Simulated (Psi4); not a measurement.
# SiH2Br− (SMILES [SiH2-]Br) at PBE0/aug-cc-pVTZ (density fitting, sweep point 9)

What is the vertical electron affinity of SiH2Br− at PBE0/aug-cc-pVTZ (density fitting, sweep point 9)? 

The results are computed with Psi4 1.11.

## Step 1: The system as given

SiH2Br− has 4 atoms, charge -1, and is taken as a singlet. As SMILES, `[SiH2-]Br`. The coordinates come from a GFN2-xTB relaxation.

Bond lengths: Si1–Br2 2.425 Å, Si1–H3 1.496 Å, Si1–H4 1.496 Å. Angles: Br2–Si1–H3 94.3°, Br2–Si1–H4 94.3°, H3–Si1–H4 98.4°.

## Step 2: The energy at PBE0/aug-cc-pVTZ (density fitting, sweep point 9)

The input, brh2si.dat:

```
memory 1.6 GB

molecule {
  -1 1
  Si    -0.191960    -0.343010    -0.619410
  Br     1.687710    -0.271360     0.911070
  H     -1.209900    -0.529990     0.461390
  H     -0.285850     1.144360    -0.753060
  symmetry c1
}

set {
  basis aug-cc-pVTZ
  puream true
  scf_type df
  dft_radial_points 99
  dft_spherical_points 590
}

energy("pbe0")
```

On the command line:

```sh
$ psi4 -n 1 brh2si.dat brh2si.out
```

brh2si.out, shortened:

```text
[...]
  Running in c1 symmetry.
[...]
  Nuclear repulsion =  129.644243422419237
[...]
  Multiplicity = 1
[...]
  Nalpha       = 26
  Nbeta        = 26
[...]
    Number of basis functions: 155
[...]
   @DF-RKS iter   1: -2864.18749460292202   -1.56183e+00   8.03351e-03 ADIIS/DIIS
[...]
   @DF-RKS iter   8: -2864.54367961473918   -1.14633e-07   6.01633e-07 DIIS
[...]
    Orbital Energies [Eh]
    ---------------------
    Doubly Occupied:
       1A   -483.054799     2A    -66.060332     3A    -62.453847
       4A    -56.226297     5A    -56.224786     6A    -56.224661
       7A     -8.568299     8A     -6.374439     9A     -6.369488
      10A     -6.369085    11A     -5.124798    12A     -3.461529
      13A     -3.457490    14A     -3.455048    15A     -2.461498
      16A     -2.460131    17A     -2.459810    18A     -2.455767
      19A     -2.455762    20A     -0.576116    21A     -0.322943
      22A     -0.162408    23A     -0.153630    24A     -0.118840
      25A     -0.102414    26A     -0.017770
[...]
  @DF-RKS Final Energy: -2864.54367961473918
   => Energetics <=
    Nuclear Repulsion Energy =            129.6442434224192368
    One-Electron Energy =               -4254.5074371180016897
    Two-Electron Energy =                1345.3532080771378787
    DFT Exchange-Correlation Energy =     -85.0336939962944172
    Empirical Dispersion Energy =           0.0000000000000000
    VV10 Nonlocal Energy =                  0.0000000000000000
    Total Energy =                      -2864.5436796147391760
[...]
 Multipole Moments:
 ------------------------------------------------------------------------------------
     Multipole            Electronic (a.u.)      Nuclear  (a.u.)        Total (a.u.)
 ------------------------------------------------------------------------------------
 L = 1.  Multiply by 2.5417464519 to convert [e a0] to [Debye]
 Dipole X            :          9.1525409           -8.0548257            1.0977153
 Dipole Y            :         -0.8740388            1.0329072            0.1588684
 Dipole Z            :          5.7648620           -4.7099316            1.0549304
 Magnitude           :                                                    1.5307175
[...]
```

It took 44 s on 1 thread of AMD EPYC 7R43 (Zen 3), shared host; peak memory 1.6 GiB.

## Step 3: Doublet [SiH2Br]2−, same level

The input, brh2si.inp:

```
memory 1600 MB

molecule m {
  -2 2
  Si    -0.191960    -0.343010    -0.619410
  Br     1.687710    -0.271360     0.911070
  H     -1.209900    -0.529990     0.461390
  H     -0.285850     1.144360    -0.753060
  symmetry c1
}

set globals {
  basis                aug-cc-pVTZ
  reference            uks
  puream               true
  scf_type             df
  dft_radial_points    99
  dft_spherical_points 590
  maxiter              150
}

e_tot, wfn = energy('pbe0', return_wfn=True)
```

On the command line:

```sh
$ psi4 brh2si.inp brh2si.out -n 1
```

brh2si.out, shortened:

```text
[...]
  Running in c1 symmetry.
[...]
  Nuclear repulsion =  129.644243422419237
[...]
  Multiplicity = 2
[...]
  Nalpha       = 27
  Nbeta        = 26
[...]
    Number of basis functions: 155
[...]
   @DF-UKS iter   1: -2863.76542222172884   -1.13976e+00   8.68520e-03 ADIIS/DIIS
[...]
   @DF-UKS iter  14: -2864.41905531432394   -9.16149e-07   4.82649e-07 DIIS
[...]
   @S^2 Observed:                7.501808617E-01
[...]
    Orbital Energies [Eh]
    ---------------------
    Alpha Occupied:
       1A   -482.960511     2A    -65.956230     3A    -62.359606
       4A    -56.131948     5A    -56.130589     6A    -56.130469
       7A     -8.474116     8A     -6.279934     9A     -6.275467
      10A     -6.275080    11A     -5.020885    12A     -3.357858
      13A     -3.353272    14A     -3.350962    15A     -2.367057
      16A     -2.365812    17A     -2.365505    18A     -2.361861
      19A     -2.361856    20A     -0.482071    21A     -0.219694
      22A     -0.060058    23A     -0.056739    24A     -0.025125
      25A     -0.006120    26A      0.085719    27A      0.149750
    Alpha Virtual:
[...]
  @DF-UKS Final Energy: -2864.41905531432394
   => Energetics <=
    Nuclear Repulsion Energy =            129.6442434224192368
    One-Electron Energy =               -4259.4296082507962637
    Two-Electron Energy =                1350.4541864106140565
    DFT Exchange-Correlation Energy =     -85.0878768965608288
    Empirical Dispersion Energy =           0.0000000000000000
    VV10 Nonlocal Energy =                  0.0000000000000000
    Total Energy =                      -2864.4190553143239413
[...]
 Multipole Moments:
 ------------------------------------------------------------------------------------
     Multipole            Electronic (a.u.)      Nuclear  (a.u.)        Total (a.u.)
 ------------------------------------------------------------------------------------
 L = 1.  Multiply by 2.5417464519 to convert [e a0] to [Debye]
 Dipole X            :         14.9138553           -8.0548257            6.8590297
 Dipole Y            :         -1.2467872            1.0329072           -0.2138800
 Dipole Z            :          9.6396728           -4.7099316            4.9297412
 Magnitude           :                                                    8.4495196
[...]
```

Wall time 83 s (1 thread of AMD EPYC 7R43 (Zen 3), shared host); peak memory 1.6 GiB.

## Step 4: Outcome

Level: PBE0/aug-cc-pVTZ (density fitting, sweep point 9).

| quantity | value |
| --- | --- |
| singlet SiH2Br−: total energy | -2864.54368 Eh |
| singlet SiH2Br−: HOMO energy | -0.48 eV |
| singlet SiH2Br−: LUMO energy | 3.09 eV |
| singlet SiH2Br−: HOMO–LUMO gap (to an unbound level, set by the basis) | 3.58 eV |
| doublet [SiH2Br]2−: total energy | -2864.41906 Eh |
| doublet [SiH2Br]2−: HOMO energy (highest over α and β) | 4.07 eV |
| doublet [SiH2Br]2−: LUMO energy (lowest over α and β) | 5.13 eV |
| doublet [SiH2Br]2−: ⟨S²⟩ | 0.750 |
| vertical electron affinity (to the doublet dianion) | -3.391 eV |

In words: The dianion lies 3.39 eV (327 kJ/mol) above the anion: the electron isn't bound at this level, and such a value depends on the basis. The HOMO (doublet [SiH2Br]2−) lies at positive energy, 4.07 eV; only total energies tell whether the electron is bound.
